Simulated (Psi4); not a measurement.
**GaHCl2O (SMILES [OH][Ga]([Cl])[Cl]), step by step**

Aim: a series of 11 runs (PBE/def2-SVPD, UPBE/def2-SVPD) of Cl2GaHO. 

The calculation is run with Psi4 1.11.

## (1) The molecule

GaHCl2O has 5 atoms, charge 0, and is taken as a singlet. SMILES: `[OH][Ga]([Cl])[Cl]`. The coordinates come from a PBE0-D4/def2-TZVP relaxation. The run starts from this shape.

Bond lengths: O1–Ga2 1.765 Å, Ga2–Cl3 2.109 Å, Ga2–Cl4 2.123 Å, O1–H5 0.961 Å. Angles: O1–Ga2–Cl3 118.8°, O1–Ga2–Cl4 120.6°, Cl3–Ga2–Cl4 120.6°, Ga2–O1–H5 112.9°.

## (2) A geometry optimisation at PBE/def2-SVPD (density fitting) (run 1)

cl2gaho.dat

```
memory 1600 MB

molecule {
  0 1
  O      0.254500     1.354600     0.245900
  Ga     0.118500    -0.394500     0.056800
  Cl     1.500000    -1.634900     1.057700
  Cl    -1.407900    -1.236300    -1.155800
  H     -0.415200     1.837400    -0.246000
  units angstrom
  symmetry c1
}


result, w = optimize('pbe/def2-SVPD', return_wfn=True)
```

Launch:

```console
psi4 -n 1 cl2gaho.dat cl2gaho.out
```

cl2gaho.out:

```text
Psi4 1.11 release

gradient() will perform analytic gradient computation.

   => Loading Basis Set <=

    Name: DEF2-SVPD
    Role: ORBITAL
    Keyword: BASIS

         ---------------------------------------------------------
                                   SCF
                              RKS Reference
                        1 Threads,   1525 MiB Core
         ---------------------------------------------------------

  ==> Geometry <==

    Molecular point group: c1
    Full point group: C1

    Geometry (in Angstrom), charge = 0, multiplicity = 1:

       Center              X                  Y                   Z               Mass
    ------------   -----------------  -----------------  -----------------  -----------------
         O            0.158003221855     2.022322320102     0.219147839950    15.994914619570
         GA           0.022003221855     0.273222320102     0.030047839950    68.925573500000
         CL           1.403503221855    -0.967177679898     1.030947839950    34.968852682000
         CL          -1.504396778145    -0.568577679898    -1.182552160050    34.968852682000
         H           -0.511696778145     2.505122320102    -0.272752160050     1.007825032230

  Running in c1 symmetry.

  Rotational constants: A =      0.14099  B =      0.07112  C =      0.04727 [cm^-1]
  Rotational constants: A =   4226.81891  B =   2132.12026  C =   1417.23109 [MHz]
  Nuclear repulsion =  438.684256215280755

  Charge       = 0
  Multiplicity = 1
  Electrons    = 74
  Nalpha       = 37
  Nbeta        = 37

  ==> Algorithm <==

  SCF Algorithm Type is DF.
  DIIS enabled.
  MOM disabled.
  Fractional occupation disabled.
  Guess Type is SAD.
  Energy threshold   = 1.00e-08
  Density threshold  = 1.00e-08
  Integral threshold = 1.00e-12

  ==> Primary Basis <==

  Basis Set: DEF2-SVPD
    Blend: DEF2-SVPD
    Number of shells: 49
    Number of basis functions: 123
    Number of Cartesian functions: 133
    Spherical Harmonics?: true
    Max angular momentum: 2

  ==> DFT Potential <==

   => LibXC <=

    Version 7.1.2

   => Composite Functional: PBE <=

    PBE GGA Exchange-Correlation Functional

    Deriv               =              1
    GGA                 =           TRUE
    Meta                =          FALSE

    Exchange Hybrid     =          FALSE
    MP2 Hybrid          =          FALSE

   => Exchange Functionals <=

    1.0000     XC_GGA_X_PBE

   => Correlation Functionals <=

    1.0000     XC_GGA_C_PBE

   => LibXC Density Thresholds  <==

    XC_GGA_C_PBE:  1.00E-12
    XC_GGA_X_PBE:  1.00E-15

   => Molecular Quadrature <=

    Radial Scheme          =       TREUTLER
    Pruning Scheme         =           NONE
    Nuclear Scheme         =       TREUTLER

    Blocking Scheme        =         OCTREE
    BS radius alpha        =              1
    Pruning alpha          =              1
    Radial Points          =             75
    Spherical Points       =            302
    Total Points           =         109320
    Total Blocks           =            909
    Max Points             =            256
    Max Functions          =            117
    Weights Tolerance      =       1.00E-15

   => Loading Basis Set <=

    Name: (DEF2-SVPD AUX)
    Role: JKFIT
    Keyword: DF_BASIS_SCF

  ==> Integral Setup <==

  DFHelper Memory: AOs need 0.074 GiB; user supplied 0.819 GiB.
  SCF_SUBTYPE=INCORE selected. In-core MEM_DF algorithm will be used.
  Using in-core AOs.

  ==> MemDFJK: Density-Fitted J/K Matrices <==

    J tasked:                   Yes
    K tasked:                    No
    wK tasked:                   No
    Memory [MiB]:               839
    Algorithm:                 Core
    Schwarz Cutoff:           1E-12
    Mask sparsity (%):       2.7365
    Fitting Condition:        1E-10

   => Auxiliary Basis Set <=

  Basis Set: (DEF2-SVPD AUX)
    Blend: DEF2-UNIVERSAL-JKFIT
    Number of shells: 167
    Number of basis functions: 617
    Number of Cartesian functions: 794
    Spherical Harmonics?: true
    Max angular momentum: 5

  Cached 100.0% of DFT collocation blocks in 0.298 [GiB].

  Minimum eigenvalue in the overlap matrix is 2.9998891545E-04.
  Reciprocal condition number of the overlap matrix is 4.4052655767E-05.
    Using symmetric orthogonalization.

  ==> Pre-Iterations <==

  SCF Guess: Superposition of Atomic Densities via on-the-fly atomic UHF (no occupation information).

   -------------------------
    Irrep   Nso     Nmo
   -------------------------
     A        123     123
   -------------------------
    Total     123     123
   -------------------------

  ==> Iterations <==

                           Total Energy        Delta E     RMS |[F,P]|

[... 1 line left out ...]
   @DF-RKS iter   1: -2917.70856211629552   -8.91390e-01   2.26286e-02 ADIIS/DIIS
[... 3 lines left out ...]
   @DF-RKS iter   5: -2919.89367587110883   -3.67226e-01   1.22362e-03 ADIIS/DIIS
[... 3 lines left out ...]
   @DF-RKS iter   9: -2919.90133441543730   -9.37018e-06   9.60265e-06 DIIS
[... 3 lines left out ...]
   @DF-RKS iter  13: -2919.90133516913147   -1.39153e-10   4.07034e-08 DIIS
[... 34 lines left out ...]
  @DF-RKS Final Energy: -2919.90133516913738
[... 6 lines left out ...]
    DFT Exchange-Correlation Energy =    -139.7683954256041829
[... 17 lines left out ...]
 Dipole X            :          0.2050554           -0.5305625           -0.3255071
[... 123 lines left out ...]
	                                 ==> Convergence Check <==
[... 89 lines left out ...]
    Weights Tolerance      =       1.00E-15
[... 60 lines left out ...]
   @DF-RKS iter   2: -2919.90188319909930    3.74107e-04   2.80595e-04 ADIIS/DIIS
[... 3 lines left out ...]
   @DF-RKS iter   6: -2919.90259523718805   -2.13960e-07   1.79249e-06 DIIS
[... 3 lines left out ...]
   @DF-RKS iter  10: -2919.90259525636247    9.09495e-13   4.70458e-09 DIIS
[... 17 lines left out ...]
    Nuclear Repulsion Energy =            433.0959958639749630
[... 3 lines left out ...]
    Empirical Dispersion Energy =           0.0000000000000000
[... 17 lines left out ...]
 Dipole Y            :         -1.6459143            2.0188228            0.3729085
[... 93 lines left out ...]
	Measures of convergence in internal coordinates in au.
[... 107 lines left out ...]
                           Total Energy        Delta E     RMS |[F,P]|
[... 4 lines left out ...]
   @DF-RKS iter   3: -2919.90266491683906   -1.09029e-04   2.01451e-05 DIIS
[... 3 lines left out ...]
   @DF-RKS iter   7: -2919.90266815559789   -2.12367e-10   7.40741e-08 DIIS
[... 9 lines left out ...]
    Final Occupation by Irrep:
[... 11 lines left out ...]
    Two-Electron Energy =                1705.7419455752244630
[... 3 lines left out ...]
    Total Energy =                      -2919.9026681556538279
[... 59 lines left out ...]
    Weights Tolerance      =       1.00E-15
[... 56 lines left out ...]
	  Convergence Criteria     1.00e-06 *    3.00e-04 *             o    1.20e-03 *             o
[... 103 lines left out ...]
   @DF-RKS iter   1: -2919.90267169428080   -6.09610e-04   1.68738e-05 DIIS
[... 3 lines left out ...]
   @DF-RKS iter   5: -2919.90267391233328   -1.02573e-08   4.01583e-07 DIIS
[... 3 lines left out ...]
  Energy and wave function converged.
[... 17 lines left out ...]
    One-Electron Energy =               -4917.2046242793794590
[... 3 lines left out ...]
    VV10 Nonlocal Energy =                  0.0000000000000000
[... 17 lines left out ...]
 Dipole Z            :          0.0744562           -0.3095311           -0.2350750
[... 97 lines left out ...]
	   Step    Total Energy     Delta E     Max Force     RMS Force      Max Disp      RMS Disp
[... 93 lines left out ...]
   @DF-RKS iter   0: -2919.90272384672880   -2.91990e+03   1.88369e-04
[... 3 lines left out ...]
   @DF-RKS iter   4: -2919.90267225971866   -4.23804e-07   1.01477e-06 DIIS
[... 3 lines left out ...]
  Energy and wave function converged.
[... 17 lines left out ...]
    One-Electron Energy =               -4917.1637702290263405
[... 3 lines left out ...]
    VV10 Nonlocal Energy =                  0.0000000000000000
[... 17 lines left out ...]
 Dipole Z            :          0.0361240           -0.2828269           -0.2467029
[... 97 lines left out ...]
	   Step    Total Energy     Delta E     Max Force     RMS Force      Max Disp      RMS Disp
[... 99 lines left out ...]
   @DF-RKS iter   0: -2919.90267266136652   -2.91990e+03   1.40079e-04
[... 3 lines left out ...]
   @DF-RKS iter   4: -2919.90267503545283   -9.26798e-08   8.39426e-07 DIIS
[... 3 lines left out ...]
  Energy and wave function converged.
[... 20 lines left out ...]
      38A     -0.112730    39A     -0.073653    40A     -0.017965
      41A      0.012360    42A      0.020069    43A      0.046140
      44A      0.059221    45A      0.065107    46A      0.065167
[... 25 lines of this table left out ...]
     122A      2.994438   123A      3.739625

    Final Occupation by Irrep:
              A
    DOCC [    37 ]
    NA   [    37 ]
    NB   [    37 ]

  @DF-RKS Final Energy: -2919.90267504027452

   => Energetics <=

    Nuclear Repulsion Energy =            431.4964083801773427
    One-Electron Energy =               -4917.1977231773753374
    Two-Electron Energy =                1705.5316050073829501
    DFT Exchange-Correlation Energy =    -139.7329652504591024
    Empirical Dispersion Energy =           0.0000000000000000
    VV10 Nonlocal Energy =                  0.0000000000000000
    Total Energy =                      -2919.9026750402745165

Computation Completed

Properties will be evaluated at   0.000000,   0.000000,   0.000000 [a0]

Properties computed using the SCF density matrix

 Multipole Moments:

 ------------------------------------------------------------------------------------
     Multipole            Electronic (a.u.)      Nuclear  (a.u.)        Total (a.u.)
 ------------------------------------------------------------------------------------

 L = 1.  Multiply by 2.5417464519 to convert [e a0] to [Debye]
 Dipole X            :          0.1824175           -0.5182223           -0.3358048
 Dipole Y            :         -1.6187788            2.0010466            0.3822678
 Dipole Z            :          0.0619524           -0.3014700           -0.2395176
 Magnitude           :                                                    0.5623720

 ------------------------------------------------------------------------------------

	total time  =          4 seconds =       0.07 minutes

         ------------------------------------------------------------
                                   SCF GRAD
         ------------------------------------------------------------

  ==> Geometry <==

    Molecular point group: c1
    Full point group: C1

    Geometry (in Angstrom), charge = 0, multiplicity = 1:

       Center              X                  Y                   Z               Mass
    ------------   -----------------  -----------------  -----------------  -----------------
         O            0.168136008871     2.056072162735     0.228151484890    15.994914619570
         GA           0.020013436610     0.278658456994     0.028768105803    68.925573500000
         CL           1.427248833236    -0.976812976656     1.048916480227    34.968852682000
         CL          -1.528813883232    -0.586181031613    -1.202150660578    34.968852682000
         H           -0.513130171347     2.542816939960    -0.271573164850     1.007825032230

  Nuclear repulsion =  431.496408380177343

   => Molecular Quadrature <=

    Radial Scheme          =       TREUTLER
    Pruning Scheme         =           NONE
    Nuclear Scheme         =       TREUTLER

    Blocking Scheme        =         OCTREE
    BS radius alpha        =              1
    Pruning alpha          =              1
    Radial Points          =             75
    Spherical Points       =            302
    Total Points           =         109364
    Total Blocks           =            908
    Max Points             =            256
    Max Functions          =            116
    Weights Tolerance      =       1.00E-15

  -Total Gradient:
     Atom            X                  Y                   Z
    ------   -----------------  -----------------  -----------------
       1       -0.000058853918     0.000065005630    -0.000040945779
       2        0.000033992517     0.000116439682     0.000029554413
       3       -0.000040164111     0.000054909846    -0.000027665283
       4       -0.000097819046     0.000108083778    -0.000069142022
       5       -0.000008721461     0.000055324515    -0.000004357555

	total time  =          2 seconds =       0.03 minutes

    			-----------------------------------------

    			 OPTKING 3.0: for geometry optimizations

    			        with contributions from

    			-----------------------------------------

	                            ===> Fragment 1 <==

	 Z (Atomic Numbers)          Masses                          Geom
	       8.000000            15.994915          0.31773101  3.88541328  0.43114382
	      31.000000            68.925573          0.03781991  0.52658817  0.05436384
	      17.000000            34.968853          2.69710941 -1.84590900  1.98216488
	      17.000000            34.968853         -2.88903954 -1.10772161 -2.27173551
	       1.000000             1.007825         -0.96967549  4.80522760 -0.51319890

	 - Coordinate -           - BOHR/RAD -       - ANG/DEG -
	 R(1,2)           =         3.391463           1.794685
	 R(1,5)           =         1.842622           0.975074
	 R(2,3)           =         4.051787           2.144113
[... 6 lines of this table left out ...]
	 D(4,2,1,5)       =        -0.000070          -0.004012

	        --- Internal Coordinate Step in ANG or DEG, aJ/ANG or AJ/DEG ---
	-------------------------------------------------------------------------------
	           Coordinate      Previous         Force          Change          New
	           ----------      --------        ------          ------        ------
	               R(1,2)       1.79468        0.00037        0.00012       1.79480
	               R(1,5)       0.97507        0.00020        0.00003       0.97511
	               R(2,3)       2.14411       -0.00009       -0.00004       2.14408
[... 6 lines of this table left out ...]
	           D(4,2,1,5)      -0.00401        0.00000       -0.00096      -0.00497
	-------------------------------------------------------------------------------

	                                 ==> Convergence Check <==

	Measures of convergence in internal coordinates in au.

	Criteria marked as inactive (o), active & met (*), and active & unmet ( ).

	----------------------------------------------------------------------------------------------
	   Step    Total Energy     Delta E     Max Force     RMS Force      Max Disp      RMS Disp
	----------------------------------------------------------------------------------------------
	  Convergence Criteria     1.00e-06 *    3.00e-04 *             o    1.20e-03 *             o
	----------------------------------------------------------------------------------------------
	     6   -2919.90267504   -2.77e-06      9.07e-05 *    4.44e-05 o    6.16e-04 *    2.82e-04 o  ~
	----------------------------------------------------------------------------------------------

Next Geometry in Ang
	Fragment 1 (Ang)

	    O   0.1682764480   2.0561533634   0.2282488033
	   Ga   0.0197898258   0.2786909629   0.0285299037
	   Cl   1.4269929069  -0.9766899352   1.0487578147
	   Cl  -1.5286709447  -0.5867521220  -1.2020528203
	    H  -0.5129340119   2.5431512823  -0.2713714560

    Final optimized geometry and variables:
    Molecular point group: c1
    Full point group: C1

    Geometry (in Angstrom), charge = 0, multiplicity = 1:

    O            0.168136008871     2.056072162735     0.228151484890
    GA           0.020013436610     0.278658456994     0.028768105803
    CL           1.427248833236    -0.976812976656     1.048916480227
    CL          -1.528813883232    -0.586181031613    -1.202150660578
    H           -0.513130171347     2.542816939960    -0.271573164850

    Psi4 run time: 0:00:46.13

[set-up sections that repeat, and orbital energies of the middle runs, are left out above]
```

On the terminal:

```text
Optimizer: Optimization complete!
```

Wall time 48 s (1 thread of AMD EPYC 7R43 (Zen 3), shared host); peak memory 0.66 GiB.

Steps, from the record of the run:

| step | energy from the first frame kept (eV) | largest force (eV/Å) |
| --- | --- | --- |
| 0 | 0.0000 | 0.7756 |
| 1 | -0.0343 | 0.1567 |
| 2 | -0.0363 | 0.0399 |
| 3 | -0.0364 | 0.0174 |
| 4 | -0.0364 | 0.0253 |
| 5 | -0.0365 | 0.0083 |

After the run. Bond lengths: O1–Ga2 1.795 Å, Ga2–Cl3 2.144 Å, Ga2–Cl4 2.159 Å, O1–H5 0.975 Å. Angles: O1–Ga2–Cl3 118.2°, O1–Ga2–Cl4 121.3°, Cl3–Ga2–Cl4 120.5°, Ga2–O1–H5 112.3°.

[end of part 1 of 3]
